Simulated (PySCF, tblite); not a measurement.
# C8H7F3OS4, a complex of two parts: infrared bands, interaction energy and NMR shifts

What infrared bands, interaction energy and NMR shifts should one expect for `C1=CSC(=C2SC=CS2)S1` with `OCC(F)(F)F`?

Programs: tblite 0.8.0 and PySCF 2.14.0. All values are calculated, for the isolated system unless a continuum is named. Atoms count from 0, parts from 1.

## 1. Starting point

23 atoms, charge 0, multiplicity 1; geometry: rigid parts in contact. Parts: 1 = atoms 0–13, `C1=CSC(=C2SC=CS2)S1`, charge 0; 2 = atoms 14–22, `OCC(F)(F)F`, charge 0.

## 2. Bringing the parts together with GFN2-xTB

Job settings and geometry (Å):

```
{"job": {"kind": "dock", "xc": "GFN2-xTB", "basis": "xTB"}, "charge": 0, "multiplicity": 1, "parts": [{"atoms": "0-13", "charge": 0, "multiplicity": 1}, {"atoms": "14-22", "charge": 0, "multiplicity": 1}]}
C      3.047232     0.057822     1.083170
C      3.210846    -0.326577    -0.179479
S      1.789382    -0.525066    -1.168857
C      0.661539    -0.053767     0.108270
S      1.423829     0.336853     1.654461
C     -0.666880     0.005413    -0.084724
S     -1.799832     0.482175     1.185212
C     -3.211675     0.344471     0.171285
C     -3.042860    -0.041341    -1.090252
S     -1.422088    -0.379575    -1.636021
H      3.837845     0.215622     1.792695
H      4.154033    -0.529926    -0.651292
H     -4.154318     0.579662     0.629118
H     -3.827051    -0.165766    -1.813587
O      1.650287     2.064823     3.965850
C      0.397863     2.588111     3.659391
C      0.492782     4.022551     3.130714
F      1.147283     4.113214     1.971768
F      1.141079     4.813158     4.005434
F     -0.719746     4.560944     2.943907
H      2.088260     2.614921     4.628564
H     -0.277573     2.605430     4.527383
H     -0.031474     1.959481     2.875452
```

Level: GFN2-xTB search for minima from random contacts, gas phase.

Command:

```bash
OMP_NUM_THREADS=1 python cluster_run.py task.json out
```

The driver reads the jobs from task.json and runs them one after another.

Output:

```text
step      E/eV     max force
  0   -1411.77479    0.280
  1   -1411.77638    0.175
  2   -1411.77771    0.093
  3   -1411.77869    0.121
  4   -1411.78032    0.168
  5   -1411.78205    0.159
  6   -1411.78391    0.115
  7   -1411.78564    0.127
  8   -1411.78740    0.128
  9   -1411.78909    0.107
 10   -1411.79057    0.130
 11   -1411.79192    0.116
 12   -1411.79336    0.107
 13   -1411.79506    0.152
 14   -1411.79684    0.143
 15   -1411.79810    0.081
 16   -1411.79880    0.060
 17   -1411.79929    0.067
 18   -1411.79978    0.076
 19   -1411.80031    0.067
 20   -1411.80076    0.036
 21   -1411.80102    0.031
 22   -1411.80122    0.037
 23   -1411.80144    0.044
 24   -1411.80169    0.039
 25   -1411.80192    0.034
 26   -1411.80214    0.033
 27   -1411.80235    0.041
 28   -1411.80260    0.042
 29   -1411.80288    0.046
 30   -1411.80320    0.058
 31   -1411.80364    0.056
 32   -1411.80418    0.058
 33   -1411.80467    0.047
 34   -1411.80493    0.031
 35   -1411.80507    0.027
 36   -1411.80518    0.024
 37   -1411.80530    0.024
 38   -1411.80541    0.021
 39   -1411.80549    0.024
 40   -1411.80555    0.020
 41   -1411.80562    0.021
 42   -1411.80571    0.022
 43   -1411.80578    0.025
 44   -1411.80585    0.024
 45   -1411.80592    0.018
 46   -1411.80602    0.022
 47   -1411.80614    0.024
 48   -1411.80628    0.031
 49   -1411.80644    0.033
 50   -1411.80662    0.033
 51   -1411.80683    0.036
 52   -1411.80705    0.032
 53   -1411.80726    0.035
 54   -1411.80750    0.034
 55   -1411.80778    0.053
 56   -1411.80808    0.054
 57   -1411.80830    0.036
 58   -1411.80844    0.023
 59   -1411.80855    0.026
 60   -1411.80867    0.028
 61   -1411.80878    0.021
 62   -1411.80887    0.022
 63   -1411.80895    0.019
 64   -1411.80904    0.026
 65   -1411.80913    0.024
 66   -1411.80924    0.023
 67   -1411.80937    0.026
 68   -1411.80954    0.029
 69   -1411.80977    0.038
 70   -1411.81003    0.038
 71   -1411.81032    0.044
 72   -1411.81072    0.051
 73   -1411.81126    0.056
 74   -1411.81185    0.061
 75   -1411.81240    0.054
 76   -1411.81281    0.035
 77   -1411.81311    0.055
 78   -1411.81341    0.045
 79   -1411.81371    0.042
 80   -1411.81399    0.033
 81   -1411.81418    0.032
 82   -1411.81439    0.034
 83   -1411.81459    0.037
 84   -1411.81479    0.037
 85   -1411.81496    0.033
 86   -1411.81511    0.032
 87   -1411.81526    0.035
 88   -1411.81543    0.039
 89   -1411.81562    0.039
 90   -1411.81576    0.041
 91   -1411.81595    0.036
 92   -1411.81614    0.036
 93   -1411.81662    0.051
 94   -1411.81705    0.055
 95   -1411.81772    0.046
 96   -1411.81810    0.034
 97   -1411.81835    0.035
 98   -1411.81857    0.036
 99   -1411.81888    0.045
100   -1411.81920    0.041
101   -1411.81946    0.034
102   -1411.81962    0.031
103   -1411.81972    0.023
104   -1411.81980    0.018
105   -1411.81988    0.021
106   -1411.81998    0.031
107   -1411.82010    0.032
108   -1411.82023    0.036
109   -1411.82038    0.029
110   -1411.82052    0.029
111   -1411.82067    0.035
112   -1411.82081    0.029
113   -1411.82097    0.025
114   -1411.82112    0.023
115   -1411.82130    0.033
116   -1411.82153    0.038
117   -1411.82180    0.037
118   -1411.82211    0.048
119   -1411.82245    0.051
120   -1411.82285    0.049
121   -1411.82330    0.047
122   -1411.82370    0.065
123   -1411.82405    0.047
124   -1411.82442    0.032
125   -1411.82477    0.028
126   -1411.82491    0.027
127   -1411.82509    0.025
128   -1411.82531    0.029
129   -1411.82557    0.034
130   -1411.82589    0.041
131   -1411.82622    0.037
132   -1411.82653    0.037
133   -1411.82686    0.056
134   -1411.82723    0.061
135   -1411.82776    0.061
136   -1411.82882    0.065
137   -1411.82946    0.064
138   -1411.83045    0.072
139   -1411.83124    0.072
140   -1411.83195    0.091
141   -1411.83303    0.105
142   -1411.83432    0.102
143   -1411.83602    0.074
144   -1411.83787    0.115
145   -1411.83990    0.138
146   -1411.84194    0.163
147   -1411.84357    0.160
148   -1411.84507    0.139
149   -1411.84729    0.173
150   -1411.84997    0.095
151   -1411.85306    0.111
152   -1411.85538    0.161
153   -1411.85719    0.083
154   -1411.85864    0.081
155   -1411.86052    0.110
156   -1411.86156    0.114
157   -1411.86284    0.080
158   -1411.86380    0.119
159   -1411.86468    0.097
160   -1411.86549    0.072
161   -1411.86654    0.066
162   -1411.86705    0.064
163   -1411.86792    0.061
164   -1411.86854    0.081
165   -1411.86927    0.085
166   -1411.86992    0.059
167   -1411.87049    0.048
168   -1411.87085    0.052
169   -1411.87128    0.053
170   -1411.87179    0.043
171   -1411.87223    0.050
172   -1411.87262    0.050
173   -1411.87297    0.059
174   -1411.87327    0.043
175   -1411.87359    0.040
176   -1411.87407    0.042
177   -1411.87438    0.035
178   -1411.87489    0.042
179   -1411.87523    0.035
180   -1411.87549    0.034
181   -1411.87579    0.036
182   -1411.87618    0.043
183   -1411.87671    0.043
184   -1411.87731    0.091
185   -1411.87793    0.074
186   -1411.87880    0.066
187   -1411.88031    0.089
188   -1411.88144    0.083
189   -1411.88308    0.073
190   -1411.88449    0.101
191   -1411.88582    0.092
192   -1411.88697    0.103
193   -1411.88814    0.089
194   -1411.88943    0.122
195   -1411.89089    0.097
196   -1411.89199    0.071
197   -1411.89264    0.065
198   -1411.89351    0.063
199   -1411.89415    0.046
200   -1411.89451    0.063
201   -1411.89451    0.063
202   -1411.89974    0.213
203   -1411.90068    0.101
204   -1411.90128    0.041
205   -1411.90149    0.050
206   -1411.90174    0.038
207   -1411.90193    0.068
208   -1411.90229    0.067
209   -1411.90276    0.115
210   -1411.90305    0.056
211   -1411.90345    0.038
212   -1411.90331    0.164
213   -1411.90383    0.036
214   -1411.90370    0.084
215   -1411.90414    0.027
216   -1411.90422    0.058
217   -1411.90448    0.043
218   -1411.90460    0.018
219   -1411.90467    0.021
220   -1411.90473    0.010

distinct minima (kcal/mol above the lowest): 0.00 0.32 2.57 2.84
binding energy -4.890 kcal/mol
```

Run time: 15 s. Hardware: 1 thread of Arm Neoverse V1, shared host.

Along the way:

```
step  energy from step 0 (eV)  largest force (eV/Å)
   0                   0.0000                0.2809
   9                  -0.0143                0.1069
  18                  -0.0250                0.0766
  27                  -0.0276                0.0409
  36                  -0.0304                0.0239
  45                  -0.0311                0.0172
  54                  -0.0327                0.0335
  63                  -0.0342                0.0187
  72                  -0.0359                0.0520
  81                  -0.0394                0.0318
  90                  -0.0410                0.0418
  99                  -0.0441                0.0444
 108                  -0.0454                0.0360
 117                  -0.0470                0.0374
 126                  -0.0501                0.0267
 135                  -0.0530                0.0608
 144                  -0.0631                0.1153
 153                  -0.0824                0.0839
 162                  -0.0923                0.0638
 171                  -0.0974                0.0493
 180                  -0.1007                0.0341
 189                  -0.1083                0.0733
 198                  -0.1187                0.0630
 207                  -0.1271                0.0681
 216                  -0.1294                0.0583
 220                  -0.1299                0.0103
```

Close pairs (by a distance rule), those that changed most:

```
   bond  before (Å)  after (Å)  change (Å)
  S2–C3       1.768      1.765      -0.002
  C8–S9       1.743      1.741      -0.002
  C5–S9       1.768      1.766      -0.002
C15–C16       1.532      1.530      -0.001
  C1–S2       1.743      1.742      -0.001
  C5–S6       1.767      1.768      +0.001
C16–F18       1.346      1.347      +0.001
C15–H22       1.093      1.094      +0.001
```

Contacts between the parts in the structure taken on (a selection, picked against the atoms' radii; other short pairs can be missing):

| atoms | distance (Å) | kind (by distance and angle) | angle (°) |
| --- | --- | --- | --- |
| H22···S4 | 2.76 | weak hydrogen bond | 146 |

Minima and a leading contact of each: 0.00 kcal/mol, H22···S4 2.76 Å (weak hydrogen bond); 0.32 kcal/mol, H20···S6 2.50 Å (hydrogen bond); 2.57 kcal/mol, C8···F19 3.13 Å (inside the van der Waals sum); 2.84 kcal/mol, H22···S6 2.75 Å (weak hydrogen bond).

## 3. Infrared spectrum: GFN2-xTB

Job settings and geometry (Å):

```
{"job": {"kind": "ir", "xc": "GFN2-xTB", "basis": "xTB"}, "charge": 0, "multiplicity": 1, "parts": [{"atoms": "0-13", "charge": 0, "multiplicity": 1}, {"atoms": "14-22", "charge": 0, "multiplicity": 1}]}
C      3.149395    -0.401306     0.904733
C      3.198911     0.105623    -0.323241
S      1.697972     0.489497    -1.119715
C      0.690675     0.043078     0.259577
S      1.580076    -0.647713     1.622642
C     -0.639557     0.229741     0.281946
S     -1.638478    -0.192472     1.678856
C     -3.110875     0.445253     0.994509
C     -3.059497     0.947057    -0.235367
S     -1.531784     0.932683    -1.070048
H      3.996256    -0.681942     1.501955
H      4.097691     0.299007    -0.878270
H     -3.987670     0.388759     1.611233
H     -3.892707     1.363021    -0.770044
O      1.570189     2.575367     4.274224
C      0.435037     2.353558     3.499674
C      0.443921     3.206320     2.228916
F      1.428523     2.887728     1.386648
F      0.600394     4.509809     2.528282
F     -0.706894     3.103503     1.551516
H      1.622607     3.505766     4.529539
H     -0.496909     2.582026     4.036475
H      0.439905     1.298088     3.213258
```

With the program's defaults for keys left out, this is: GFN2-xTB harmonic vibrations, gas phase.

Output:

```text
mode    cm-1     km/mol
  1       9.0      0.76
  2      23.6      0.39
  3      30.6      0.04
  4      36.8      1.25
  5      43.0      2.86
  6      47.3      0.27
  7      65.0      0.92
  8      84.3      5.54
  9      87.2      0.88
 10      90.2      2.20
 11     104.5      1.26
 12     196.4      5.33
 13     229.9      0.43
 14     269.6      1.34
 15     302.1     36.21
 16     304.6      0.04
 17     366.9      0.06
 18     367.8      0.27
 19     374.5     68.24
 20     383.6      0.24
 21     401.5     75.31
 22     412.1      6.34
 23     474.0      7.29
 24     482.6      0.02
 25     494.3     20.15
 26     583.1      0.00
 27     595.5      1.32
 28     599.9     25.65
 29     701.0     23.19
 30     702.1     20.07
 31     755.8      4.22
 32     758.7     18.96
 33     759.4      0.17
 34     789.3     12.77
 35     789.7      0.06
 36     794.6     37.06
 37     795.8      8.04
 38     798.5     17.26
 39     847.2      8.57
 40     913.1     50.44
 41     929.7      0.17
 42    1057.2    153.52
 43    1066.9      0.99
 44    1067.1      0.20
 45    1087.4    239.65
 46    1117.9    112.42
 47    1168.9     86.18
 48    1181.1      1.91
 49    1181.9     12.51
 50    1188.0    113.62
 51    1294.9     33.28
 52    1332.1     42.49
 53    1429.6      4.03
 54    1561.1      0.40
 55    1587.2     26.04
 56    1598.2      0.11
 57    2900.8     17.60
 58    2983.3      4.19
 59    3133.2      0.30
 60    3133.6      0.15
 61    3144.6      1.23
 62    3145.1      1.99
 63    3506.0     23.51
```

Wall time 3.9 s (1 thread of Arm Neoverse V1, shared host); peak memory 0.19 GiB.

The strongest bands and the atoms that carry them:

| cm⁻¹ | km/mol | atoms |
| --- | --- | --- |
| 402 | 75.3 | H20 31 %, O14 22 %, F19 17 %, F18 15 % |
| 1057 | 153.5 | C16 41 %, H22 19 % |
| 1087 | 239.7 | C16 62 %, F19 17 % |
| 1118 | 112.4 | C15 42 %, O14 33 %, C16 12 % |
| 1169 | 86.2 | C16 46 %, H22 30 % |
| 1188 | 113.6 | C16 44 %, H21 13 %, C15 11 %, H20 11 % |

Strongest bands of the parts alone (cm⁻¹, km/mol): part 1: 704 (32), 793 (38), 1585 (26); part 2: 1059 (138), 1088 (370), 1187 (150).

On forming the cluster at 298.15 K and 1 atm (harmonic, kcal/mol): zero-point energy +0.35, all enthalpy terms beyond the electronic energy +1.21, −TΔS +10.56.

[end of part 1 of 3]
